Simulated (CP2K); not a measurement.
# C2H7FSi2 (SMILES F[C@@H]1C[Si@@H]1[SiH3]) at AM1

What is the energy change on altering one bond length of C2H7FSi2 at AM1? 

The results are computed with CP2K 2026.2.

1 further run of the same task is left out (set aside as unsound or not needed).

**1. The structure to begin with**

C2H7FSi2: 12 atoms, total charge 0, spin state singlet. As SMILES, `F[C@@H]1C[Si@@H]1[SiH3]`. The coordinates come from a GFN2-xTB relaxation.

Bond lengths: F1–C2 1.380 Å, C2–C3 1.518 Å, C2–Si4 1.906 Å, C3–Si4 1.899 Å, Si4–Si5 2.295 Å, C2–H6 1.084 Å, C3–H7 1.081 Å, C3–H8 1.081 Å, Si4–H9 1.463 Å, Si5–H10 1.467 Å, Si5–H11 1.464 Å, Si5–H12 1.464 Å. Some angles: F1–C2–C3 114.8°, F1–C2–Si4 118.1°, C3–C2–Si4 66.3°, C2–C3–Si4 66.7°, C2–Si4–C3 47.0°, C2–Si4–Si5 117.4°, C3–Si4–Si5 119.3°, F1–C2–H6 108.1°, C3–C2–H6 118.0°, Si4–C2–H6 125.8°.

**2. The energy at AM1**

Contents of qs.inp:

```
&FORCE_EVAL
  METHOD QUICKSTEP
  &DFT
    # Quickstep
    &QS
      METHOD AM1
      EPS_DEFAULT 1.0E-10
      &SE
        &COULOMB
          CUTOFF [angstrom] 50
          RC_RANGE [angstrom] 0
        &END COULOMB
        &EXCHANGE
          CUTOFF [angstrom] 50
          RC_RANGE [angstrom] 0
        &END EXCHANGE
      &END SE
    &END QS
    &POISSON
      PERIODIC NONE
      POISSON_SOLVER ANALYTIC
    &END POISSON
    # self-consistent field
    &SCF
      SCF_GUESS ATOMIC
      EPS_SCF 1.0E-07
      MAX_SCF 80
      ADDED_MOS 4
      &DIAGONALIZATION
        ALGORITHM STANDARD
      &END DIAGONALIZATION
      &MIXING
        METHOD DIRECT_P_MIXING
        ALPHA 0.4
      &END MIXING
    &END SCF
    &PRINT
      &MOMENTS
        PERIODIC F
        REFERENCE COM
        MAX_MOMENT 1
      &END MOMENTS
      &MO ON
        ENERGIES T
        OCCUPATION_NUMBERS T
        NDIGITS 6
        &EACH
          QS_SCF 0
        &END EACH
        ADD_LAST NUMERIC
      &END MO
      &HIRSHFELD OFF
      &END HIRSHFELD
    &END PRINT
  &END DFT
  # structure
  &SUBSYS
    &CELL
      ABC 14.9 12.9 14.9
      PERIODIC NONE
    &END CELL
    &COORD
      F      2.092760     0.503370    -0.403930
      C      1.284530     0.598440     0.709990
      C      0.766130    -0.728110     1.234130
      Si    -0.593220     0.363830     0.481040
      Si    -1.350030    -0.085920    -1.638350
      H      1.758780     1.272920     1.414320
      H      0.858630    -0.871220     2.301120
      H      1.112670    -1.592950     0.684970
      H     -1.289430     1.099130     1.537350
      H     -2.808190    -0.230430    -1.578680
      H     -1.045320     0.999510    -2.572470
      H     -0.787310    -1.328550    -2.169500
    &END COORD
    &TOPOLOGY
      &CENTER_COORDINATES
      &END CENTER_COORDINATES
    &END TOPOLOGY
  &END SUBSYS
&END FORCE_EVAL
&GLOBAL
  PROJECT_NAME qs
  RUN_TYPE ENERGY
  PRINT_LEVEL MEDIUM
&END GLOBAL
```

The run is started by

```bash
$ OMP_NUM_THREADS=1 cp2k.psmp qs.inp > qs.out
```

The program printed, cut to the lines that bear on the results:

```text
CP2K| version string:                                       CP2K version 2026.2
[...]
 GLOBAL| Method name                                                        CP2K
[...]
 GLOBAL| Run type                                                         ENERGY
[...]
                             - Atoms:                                         12
[...]
                             - Spherical basis functions:                     27
[...]
 Number of electrons:                                                         30
[...]
     1 P_Mix/Diag. 0.40E+00    0.0     0.86178316       -30.4471514834 -3.04E+01
[...]
    23 DIIS/Diag.  0.59E-07    0.0     0.00000010       -36.8745688199 -1.28E-13
  *** SCF run converged in    23 steps ***
  Core-core repulsion energy [eV]:                           2054.86121261659355
  Core Hamiltonian energy [eV]:                             -1582.85298045141735
  Two-electron integral energy [eV]:                        -2950.83255773710334
  Electronic energy [eV]:                                   -3058.26925931996902
  Total energy [eV]:                                        -1003.40804670337536
  Atomic reference energy [eV]:                              1002.55673866958364
  Heat of formation [kcal/mol]:                               -19.63163118834552
[...]
 SE_DIPOLE| Moment [Debye]          1.04944512       0.10493972      -0.91132977
 SE_DIPOLE| Derivative [a.u.]       0.00000000       0.00000000       0.00000000
 ENERGY| Total FORCE_EVAL ( QS ) energy [hartree]            -36.874568819902734
[...]
```

Wall time 0.3 s (1 thread of Arm Neoverse V1, shared host).

**3. The distorted shape, same level**

Contents of mol.inp:

```
&GLOBAL
  PROJECT mol
  RUN_TYPE ENERGY
  PRINT_LEVEL MEDIUM
&END GLOBAL
&FORCE_EVAL
  METHOD QUICKSTEP
  &DFT
    &QS
      METHOD AM1
      EPS_DEFAULT 1.0E-10
      &SE
        &COULOMB
          CUTOFF [angstrom] 50
          RC_RANGE [angstrom] 0
        &END COULOMB
        &EXCHANGE
          CUTOFF [angstrom] 50
          RC_RANGE [angstrom] 0
        &END EXCHANGE
      &END SE
    &END QS
    &POISSON
      PERIODIC NONE
      POISSON_SOLVER ANALYTIC
    &END POISSON
    &SCF
      SCF_GUESS ATOMIC
      EPS_SCF 1.0E-07
      MAX_SCF 80
      ADDED_MOS 4
      &DIAGONALIZATION
        ALGORITHM STANDARD
      &END DIAGONALIZATION
      &MIXING
        METHOD DIRECT_P_MIXING
        ALPHA 0.4
      &END MIXING
    &END SCF
    &PRINT
      &MOMENTS
        PERIODIC F
        REFERENCE COM
        MAX_MOMENT 1
      &END MOMENTS
      &MO ON
        ENERGIES T
        OCCUPATION_NUMBERS T
        NDIGITS 6
        &EACH
          QS_SCF 0
        &END EACH
        ADD_LAST NUMERIC
      &END MO
      &HIRSHFELD OFF
      &END HIRSHFELD
    &END PRINT
  &END DFT
  &SUBSYS
    &CELL
      ABC 14.9 13.8 15
      PERIODIC NONE
    &END CELL
    &COORD
      F      1.530052     1.745973     0.127208
      C      0.721822     1.841043     1.241128
      C      0.203422     0.514493     1.765268
      Si    -1.155928     1.606433     1.012178
      Si    -1.912738     1.156683    -1.107212
      H      1.196072     2.515523     1.945458
      H      0.295922     0.371383     2.832258
      H      0.549962    -0.350347     1.216108
      H     -1.852138     2.341733     2.068488
      H     -3.370898     1.012173    -1.047542
      H     -1.608028     2.242113    -2.041332
      H     -0.787310    -1.328550    -2.169500
    &END COORD
    &TOPOLOGY
      &CENTER_COORDINATES
      &END CENTER_COORDINATES
    &END TOPOLOGY
  &END SUBSYS
&END FORCE_EVAL
```

The run is started by

```bash
$ OMP_NUM_THREADS=1 cp2k.psmp -i mol.inp > mol.out 2>&1
```

The program printed, cut to the lines that bear on the results:

```text
CP2K| version string:                                       CP2K version 2026.2
[...]
 GLOBAL| Method name                                                        CP2K
[...]
 GLOBAL| Run type                                                         ENERGY
[...]
                             - Atoms:                                         12
[...]
                             - Spherical basis functions:                     27
[...]
 Number of electrons:                                                         30
[...]
     1 P_Mix/Diag. 0.40E+00    0.0     0.83471910       -30.5137303069 -3.05E+01
[...]
    23 DIIS/Diag.  0.52E-07    0.0     0.00000009       -36.7106207652 -7.11E-14
  *** SCF run converged in    23 steps ***
  Core-core repulsion energy [eV]:                           2024.49100007629090
  Core Hamiltonian energy [eV]:                             -1581.91214137788097
  Two-electron integral energy [eV]:                        -2883.05130390626482
  Electronic energy [eV]:                                   -3023.43779333101338
  Total energy [eV]:                                         -998.94679325472248
  Atomic reference energy [eV]:                              1002.55673866958364
  Heat of formation [kcal/mol]:                                83.24732550562108
[...]
 SE_DIPOLE| Moment [Debye]          0.81406218       0.83363595      -0.54957308
 SE_DIPOLE| Derivative [a.u.]       0.00000000       0.00000000       0.00000000
 ENERGY| Total FORCE_EVAL ( QS ) energy [hartree]            -36.710620765214657
[...]
```

Wall time 0.3 s (1 thread of Arm Neoverse V1, shared host).

**4. What came out**

At AM1:

```
                                                           quantity           value
                                          first shape: total energy    -36.87457 Eh
                                         first shape: dipole moment          1.39 D
                                           first shape: HOMO energy        -9.89 eV
                                           first shape: LUMO energy        -0.99 eV
                                         first shape: HOMO–LUMO gap         8.90 eV
                                     first shape: heat of formation  -19.6 kcal/mol
                                      distorted shape: total energy    -36.71062 Eh
                                     distorted shape: dipole moment          1.29 D
                                       distorted shape: HOMO energy        -8.61 eV
                                       distorted shape: LUMO energy        -1.99 eV
                                     distorted shape: HOMO–LUMO gap         6.61 eV
                                 distorted shape: heat of formation   83.2 kcal/mol
energy change with the Si5–H12 bond stretched from 1.464 to 2.928 Å        4.461 eV
```

**Reading.** One bond (distorted shape) is far stretched, which a spin-restricted single reference describes badly. With the Si5–H12 bond stretched from 1.464 to 2.928 Å the energy rises by 4.46 eV (103 kcal/mol). The first shape isn't relaxed at this level, so the change isn't measured from a minimum. A restricted reference can't describe the breaking bond well at this length.
